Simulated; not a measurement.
# Cu16CO slab: levels of theory, part 2 of 2

The task, for Cu16CO slab: compare levels of theory; the runs are relaxing the atoms, phonons and single point.

DFT PBE, scalar-relativistic, plane waves, PAW, and further levels as typed in the inputs. Earlier steps stand in the parts before.

## (3) Phonons

It takes the final geometry of step 2.

Contents of input.yaml:

```yaml
crystal:
  lattice:
    - [5.112382028, 0.0, 0.0]
    - [2.556191014, 4.4274527101, 0.0]
    - [0.0, 0.0, 24.2613636694]
  atoms:
    - { symbol: Cu, position: [0.0, 0.0, 0.3709601868] }
    - { symbol: Cu, position: [0.5, 0.0, 0.3709601868] }
    - { symbol: Cu, position: [0.0, 0.5, 0.3709601868] }
    - { symbol: Cu, position: [0.5, 0.5, 0.3709601868] }
    - { symbol: Cu, position: [0.1666666667, 0.1666666667, 0.4569867289] }
    - { symbol: Cu, position: [0.6666666667, 0.1666666667, 0.4569867289] }
    - { symbol: Cu, position: [0.1666666667, 0.6666666667, 0.4569867289] }
    - { symbol: Cu, position: [0.6666666667, 0.6666666667, 0.4569867289] }
    - { symbol: Cu, position: [-0.1649010663, 0.3324505332, 0.5418241202] }
    - { symbol: Cu, position: [0.3324505332, 0.3324505332, 0.5418241202] }
    - { symbol: Cu, position: [-0.1666666667, 0.8333333333, 0.5455489664] }
    - { symbol: Cu, position: [0.3324505332, 0.8350989337, 0.5418241202] }
    - { symbol: Cu, position: [8.82213e-05, 8.82213e-05, 0.6306726476] }
    - { symbol: Cu, position: [0.4998235574, 8.82213e-05, 0.6306726476] }
    - { symbol: Cu, position: [8.82213e-05, 0.4998235574, 0.6306726476] }
    - { symbol: Cu, position: [0.5, 0.5, 0.6251174075] }
    - { symbol: C, position: [0.1666666667, 0.1666666667, 0.6892246681] }
    - { symbol: O, position: [0.1666666667, 0.1666666667, 0.7375688735] }
scf:
  occupations: { method: gaussian, width: 0.1 }
output: {}
hamiltonian:
  xc: pbe
kpoints:
  mp_grid: { grid: [6, 6, 1] }
efield:
  axis: 3
  dipole_correction: true
phonons:
  method: fd
  supercell: [1, 1, 1]
  amplitude: 0.015
  rigid_motions: translations
  displaced_sites: [16, 17]
```

Command:

```bash
$ dft run input.yaml --threads 8 --pin off --max-ram 12288MiB --backend cpu --events-out ev --progress --plain --runs-dir out
```

Output, cut to the lines that bear on the results:

```text
Warning: RAYON_NUM_THREADS=8 ignored (pool sized by the plan → 8); use --threads N
[...]
Pseudopotentials: kind: paw
Pseudopotential: Cu, paw, valence charge 19, recommended cutoff 420 eV (normal), Cu.paw
Pseudopotential: C, paw, valence charge 4, recommended cutoff 420 eV (normal), C.paw
Pseudopotential: O, paw, valence charge 6, recommended cutoff 420 eV (normal), O.paw
Functional definition: PBE
[...]
Crystal: 18 atoms, lattice volume = 549.152 Å³
Basis set: ecut = 420 eV, 10803 PW (Γ), exchange–correlation on 72×72×360 points (8 copies of the dense FFT grid, shifted against one another)
Bands: 189, of which v1, the nominal top of the filled ones, is band 157 counted from 1 (156 counted from 0)
Symmetry: 6 space group operations
k-points: 7 of 36 (time reversal used)
[...]
  symmetry images taken by strict's conditions (phonons.symmetry_images: auto; settled by no image being taken that strict refuses)
  force constants formed among 2 of 18 sites (C 16, O 17); the other 16 at rest. The modes move the named sites alone.
  the frequencies, the zero-point energy and the sums are of the block with the acoustic sum rule laid on its rows. Row sums over every site: 7.3e-5 eV/Å² at the most
  transpose residual: 2.1e-4 eV/Å²
  largest component of a force at the reference: 3.6e-3 eV/Å on a named site, 8.0e-2 eV/Å on a site at rest
  frequencies among the named sites at Γ of the cell (cm⁻¹): 116.63 116.63 216.69 216.69 277.18 1840.82
  unstable modes among the named sites: 0
  frequencies as built, with no sum rule (cm⁻¹): 116.63 116.63 216.69 216.69 277.18 1840.83
  zero-point energy: 0.172626 eV/cell   skipped modes (ω ≤ 0): 0
  not written: the harmonic force-constant file, the file of eigenvectors (these modes' are written with the force constants), the density of states and the dispersion, which are of every site
```

Run time: 1.8 min. Hardware: 8 threads of Arm Neoverse V2, shared host; peak memory 4 GiB.

## (4) Single point: LDA

It takes the final geometry of step 2.

input.yaml, as its differences from that of step 3:

```diff
@@ -26,5 +26,6 @@
   occupations: { method: gaussian, width: 0.1 }
-output: {}
+output:
+  forces: true
 hamiltonian:
-  xc: pbe
+  xc: lda
 kpoints:
@@ -34,7 +35 @@
   dipole_correction: true
-phonons:
-  method: fd
-  supercell: [1, 1, 1]
-  amplitude: 0.015
-  rigid_motions: translations
-  displaced_sites: [16, 17]
```

Command:

```bash
$ dft run input.yaml --threads 8 --pin off --max-ram 12288MiB --backend cpu --events-out ev --progress --plain --runs-dir out
```

Output, cut to the lines that bear on the results:

```text
Warning: RAYON_NUM_THREADS=8 ignored (pool sized by the plan → 8); use --threads N
[...]
Pseudopotentials: kind: paw
Pseudopotential: Cu, paw, valence charge 19, recommended cutoff 420 eV (normal), Cu.paw
Pseudopotential: C, paw, valence charge 4, recommended cutoff 420 eV (normal), C.paw
Pseudopotential: O, paw, valence charge 6, recommended cutoff 420 eV (normal), O.paw
Functional definition: SPW92
[...]
Crystal: 18 atoms, lattice volume = 549.152 Å³
Basis set: ecut = 420 eV, 10803 PW (Γ)
Bands: 175, of which v1, the nominal top of the filled ones, is band 157 counted from 1 (156 counted from 0)
Symmetry: 6 space group operations
Space group: P3m1 (ITA 156), of the structure as read, at distance tolerance 8.2e-5 Å
k-points: 7 of 36 (time reversal used)
[...]
SCF converged after 12 iterations
Free energy (F): -105682.955893 eV
[...]
E sigma→0 (E₀):  -105682.945906 eV
Entropy (-TS):   -0.019974 eV (-1.110 meV/atom)
Fermi energy:    2.500015 eV
Dipole field:    D = -0.022827 V/Å  (p = -0.069276 e·Å, saw-weighted, corrected)
Work function:   Φ+ = 5.7061 eV   Φ− = 5.1522 eV
Levels:          The Fermi level and band energies are counted from a zero that moves with the ramp; work functions are not
[...]
--- Forces (eV/Å), atoms counted from 1 ---
  atom   1  Cu     0.02638800     0.01523512     0.51700046
  atom   2  Cu    -0.02638800     0.01523512     0.51700046
  atom   3  Cu     0.00000000    -0.03047023     0.51700046
  atom   4  Cu     0.00000000    -0.00000000     0.49889513
  atom   5  Cu     0.00000000    -0.00000000    -0.04281581
  atom   6  Cu    -0.00000000    -0.06379349     0.01389324
  atom   7  Cu    -0.05524678     0.03189675     0.01389324
  atom   8  Cu     0.05524678     0.03189675     0.01389324
[...]
```

Run time: 13 s. Hardware: 8 threads of Arm Neoverse V2, shared host; peak memory 2.9 GiB.

## (5) Single point: RPBE

It takes the final geometry of step 2.

input.yaml, as its differences from that of step 4:

```diff
@@ -29,3 +29,3 @@
 hamiltonian:
-  xc: lda
+  xc: rpbe
 kpoints:
```

Command:

```bash
$ dft run input.yaml --threads 8 --pin off --max-ram 12288MiB --backend cpu --events-out ev --progress --plain --runs-dir out
```

Output, cut to the lines that bear on the results:

```text
[...]
SCF converged after 11 iterations
Free energy (F): -106903.097621 eV
[...]
E sigma→0 (E₀):  -106903.088507 eV
Entropy (-TS):   -0.018228 eV (-1.013 meV/atom)
Fermi energy:    3.034631 eV
Dipole field:    D = -0.025282 V/Å  (p = -0.076727 e·Å, saw-weighted, corrected)
Work function:   Φ+ = 5.2385 eV   Φ− = 4.6251 eV
Levels:          The Fermi level and band energies are counted from a zero that moves with the ramp; work functions are not
[...]
--- Forces (eV/Å), atoms counted from 1 ---
  atom   1  Cu     0.02720672     0.01570781    -0.15611817
  atom   2  Cu    -0.02720672     0.01570781    -0.15611817
  atom   3  Cu    -0.00000000    -0.03141561    -0.15611817
  atom   4  Cu    -0.00000000    -0.00000000    -0.17588617
  atom   5  Cu    -0.00000000    -0.00000000    -0.08577644
  atom   6  Cu    -0.00000000    -0.08441167     0.00955586
  atom   7  Cu    -0.07310265     0.04220583     0.00955586
  atom   8  Cu     0.07310265     0.04220583     0.00955586
[...]
```

Run time: 12 s. Hardware: 8 threads of Arm Neoverse V2, shared host; peak memory 2.9 GiB.

## (6) Single point: revPBE

It takes the final geometry of step 2.

input.yaml, as its differences from that of step 5:

```diff
@@ -29,3 +29,3 @@
 hamiltonian:
-  xc: rpbe
+  xc: revpbe
 kpoints:
```

Command:

```bash
$ dft run input.yaml --threads 8 --pin off --max-ram 12288MiB --backend cpu --events-out ev --progress --plain --runs-dir out
```

Output, cut to the lines that bear on the results:

```text
Warning: RAYON_NUM_THREADS=8 ignored (pool sized by the plan → 8); use --threads N
[...]
Pseudopotentials: kind: paw
Pseudopotential: Cu, paw, valence charge 19, recommended cutoff 420 eV (normal), Cu.paw
Pseudopotential: C, paw, valence charge 4, recommended cutoff 420 eV (normal), C.paw
Pseudopotential: O, paw, valence charge 6, recommended cutoff 420 eV (normal), O.paw
Functional definition: revPBE
[...]
Crystal: 18 atoms, lattice volume = 549.152 Å³
Basis set: ecut = 420 eV, 10803 PW (Γ), exchange–correlation on 72×72×360 points (8 copies of the dense FFT grid, shifted against one another)
Bands: 175, of which v1, the nominal top of the filled ones, is band 157 counted from 1 (156 counted from 0)
Symmetry: 6 space group operations
Space group: P3m1 (ITA 156), of the structure as read, at distance tolerance 8.2e-5 Å
k-points: 7 of 36 (time reversal used)
[...]
SCF converged after 11 iterations
Free energy (F): -106878.297116 eV
[...]
E sigma→0 (E₀):  -106878.287894 eV
Entropy (-TS):   -0.018443 eV (-1.025 meV/atom)
Fermi energy:    3.008223 eV
Dipole field:    D = -0.024700 V/Å  (p = -0.074959 e·Å, saw-weighted, corrected)
Work function:   Φ+ = 5.2468 eV   Φ− = 4.6475 eV
Levels:          The Fermi level and band energies are counted from a zero that moves with the ramp; work functions are not
[...]
--- Forces (eV/Å), atoms counted from 1 ---
  atom   1  Cu     0.02710884     0.01565130    -0.10883706
  atom   2  Cu    -0.02710884     0.01565130    -0.10883706
  atom   3  Cu    -0.00000000    -0.03130259    -0.10883706
  atom   4  Cu    -0.00000000    -0.00000000    -0.12846248
  atom   5  Cu    -0.00000000    -0.00000000    -0.08243497
  atom   6  Cu    -0.00000000    -0.08313394     0.01006391
  atom   7  Cu    -0.07199611     0.04156697     0.01006391
  atom   8  Cu     0.07199611     0.04156697     0.01006391
[...]
```

Wall time 12 s (8 threads of Arm Neoverse V2, shared host); peak memory 3 GiB.

## (7) Single point: PBE+D3(BJ)

It takes the final geometry of step 2.

input.yaml, as its differences from that of step 6:

```diff
@@ -29,3 +29,4 @@
 hamiltonian:
-  xc: revpbe
+  xc: pbe
+  dispersion: d3bj
 kpoints:
```

Command:

```bash
$ dft run input.yaml --threads 8 --pin off --max-ram 12288MiB --backend cpu --events-out ev --progress --plain --runs-dir out
```

Output, cut to the lines that bear on the results:

```text
Warning: RAYON_NUM_THREADS=8 ignored (pool sized by the plan → 8); use --threads N
[...]
Pseudopotentials: kind: paw
Pseudopotential: Cu, paw, valence charge 19, recommended cutoff 420 eV (normal), Cu.paw
Pseudopotential: C, paw, valence charge 4, recommended cutoff 420 eV (normal), C.paw
Pseudopotential: O, paw, valence charge 6, recommended cutoff 420 eV (normal), O.paw
Functional definition: PBE
[...]
Crystal: 18 atoms, lattice volume = 549.152 Å³
Basis set: ecut = 420 eV, 10803 PW (Γ), exchange–correlation on 72×72×360 points (8 copies of the dense FFT grid, shifted against one another)
Bands: 175, of which v1, the nominal top of the filled ones, is band 157 counted from 1 (156 counted from 0)
Symmetry: 6 space group operations
Space group: P3m1 (ITA 156), of the structure as read, at distance tolerance 8.2e-5 Å
k-points: 7 of 36 (time reversal used)
[...]
SCF converged after 11 iterations
Free energy (F): -106823.605505 eV
[...]
E sigma→0 (E₀):  -106823.596137 eV
Entropy (-TS):   -0.018736 eV (-1.041 meV/atom)
Fermi energy:    2.881103 eV
Dipole field:    D = -0.023789 V/Å  (p = -0.072195 e·Å, saw-weighted, corrected)
Work function:   Φ+ = 5.3727 eV   Φ− = 4.7955 eV
Levels:          The Fermi level and band energies are counted from a zero that moves with the ramp; work functions are not
[...]
--- Forces (eV/Å), atoms counted from 1 ---
  atom   1  Cu     0.02680631     0.01547663     0.17341640
  atom   2  Cu    -0.02680631     0.01547663     0.17341640
  atom   3  Cu     0.00000000    -0.03095327     0.17341640
  atom   4  Cu     0.00000000    -0.00000000     0.15367822
  atom   5  Cu     0.00000000    -0.00000000     0.00329801
  atom   6  Cu     0.00000000    -0.08026540     0.08834926
  atom   7  Cu    -0.06951188     0.04013270     0.08834926
  atom   8  Cu     0.06951188     0.04013270     0.08834926
[...]
```

It took 12 s on 8 threads of Arm Neoverse V2, shared host; peak memory 2.9 GiB.

## (8) Single point: r2SCAN

It takes the final geometry of step 2.

input.yaml, as its differences from that of step 7:

```diff
@@ -29,4 +29,3 @@
 hamiltonian:
-  xc: pbe
-  dispersion: d3bj
+  xc: r2scan
 kpoints:
```

Command:

```bash
$ dft run input.yaml --threads 8 --pin off --max-ram 12288MiB --backend cpu --events-out ev --progress --plain --runs-dir out
```

Output, cut to the lines that bear on the results:

```text
[...]
SCF converged after 12 iterations
Free energy (F): -106914.490454 eV
[...]
E sigma→0 (E₀):  -106914.482718 eV
Entropy (-TS):   -0.015472 eV (-0.860 meV/atom)
Fermi energy:    2.774294 eV
Dipole field:    D = -0.025609 V/Å  (p = -0.077719 e·Å, saw-weighted, corrected)
Work function:   Φ+ = 5.4489 eV   Φ− = 4.8275 eV
Levels:          The Fermi level and band energies are counted from a zero that moves with the ramp; work functions are not
[...]
--- Forces (eV/Å), atoms counted from 1 ---
  atom   1  Cu     0.02901291     0.01675061     0.25950862
  atom   2  Cu    -0.02901291     0.01675061     0.25950862
  atom   3  Cu     0.00000000    -0.03350122     0.25950862
  atom   4  Cu     0.00000000    -0.00000000     0.23817132
  atom   5  Cu    -0.00000000    -0.00000000    -0.06940672
  atom   6  Cu    -0.00000000    -0.07446112     0.00459250
  atom   7  Cu    -0.06448522     0.03723056     0.00459250
  atom   8  Cu     0.06448522     0.03723056     0.00459250
[...]
```

It took 28 s on 8 threads of Arm Neoverse V2, shared host; peak memory 4.4 GiB.

## (9) Single point: r2SCAN+rVV10

It takes the final geometry of step 2.

input.yaml, as its differences from that of step 8:

```diff
@@ -30,2 +30,3 @@
   xc: r2scan
+  dispersion: rvv10
 kpoints:
```

Command:

```bash
$ dft run input.yaml --threads 8 --pin off --max-ram 12288MiB --backend cpu --events-out ev --progress --plain --runs-dir out
```

Output, cut to the lines that bear on the results:

```text
[...]
SCF converged after 12 iterations
Free energy (F): -106896.620998 eV
[...]
E sigma→0 (E₀):  -106896.613347 eV
Entropy (-TS):   -0.015303 eV (-0.850 meV/atom)
Fermi energy:    2.740966 eV
Dipole field:    D = -0.023652 V/Å  (p = -0.071779 e·Å, saw-weighted, corrected)
Work function:   Φ+ = 5.4741 eV   Φ− = 4.9003 eV
Levels:          The Fermi level and band energies are counted from a zero that moves with the ramp; work functions are not
[...]
--- Forces (eV/Å), atoms counted from 1 ---
  atom   1  Cu     0.02897103     0.01672643     0.31090864
  atom   2  Cu    -0.02897103     0.01672643     0.31090864
  atom   3  Cu     0.00000000    -0.03345287     0.31090864
  atom   4  Cu     0.00000000    -0.00000000     0.28959080
  atom   5  Cu     0.00000000    -0.00000000    -0.05860348
  atom   6  Cu    -0.00000000    -0.07443543     0.01635151
  atom   7  Cu    -0.06446297     0.03721772     0.01635151
  atom   8  Cu     0.06446297     0.03721772     0.01635151
[...]
```

Wall time 34 s (8 threads of Arm Neoverse V2, shared host); peak memory 4.9 GiB.

## (10) Summary of results

What follows sums up all 2 parts.

```
step         level  energy (eV)  gap on the mesh (eV)  time
   2           PBE  -106816.432                  0.00  74 s
   4           LDA  -105682.946                   n/a  13 s
   5          RPBE  -106903.089                   n/a  12 s
   6        revPBE  -106878.288                   n/a  12 s
   7    PBE+D3(BJ)  -106823.596                   n/a  12 s
   8        r2SCAN  -106914.483                   n/a  28 s
   9  r2SCAN+rVV10  -106896.613                   n/a  34 s
```

Totals of different systems or levels have different zeros; only balanced differences at one level mean anything.

```
            quantity                               value
local modes (step 3)  117, 117, 217, 217, 277, 1841 cm⁻¹
```

In words: The modes of step 3 move 2 of the 18 atoms alone, the rest held, so they are local, harmonic estimates and the soft ones are least sound. Spin polarisation is off in the runs that give these values; a magnetic solution could lie lower.
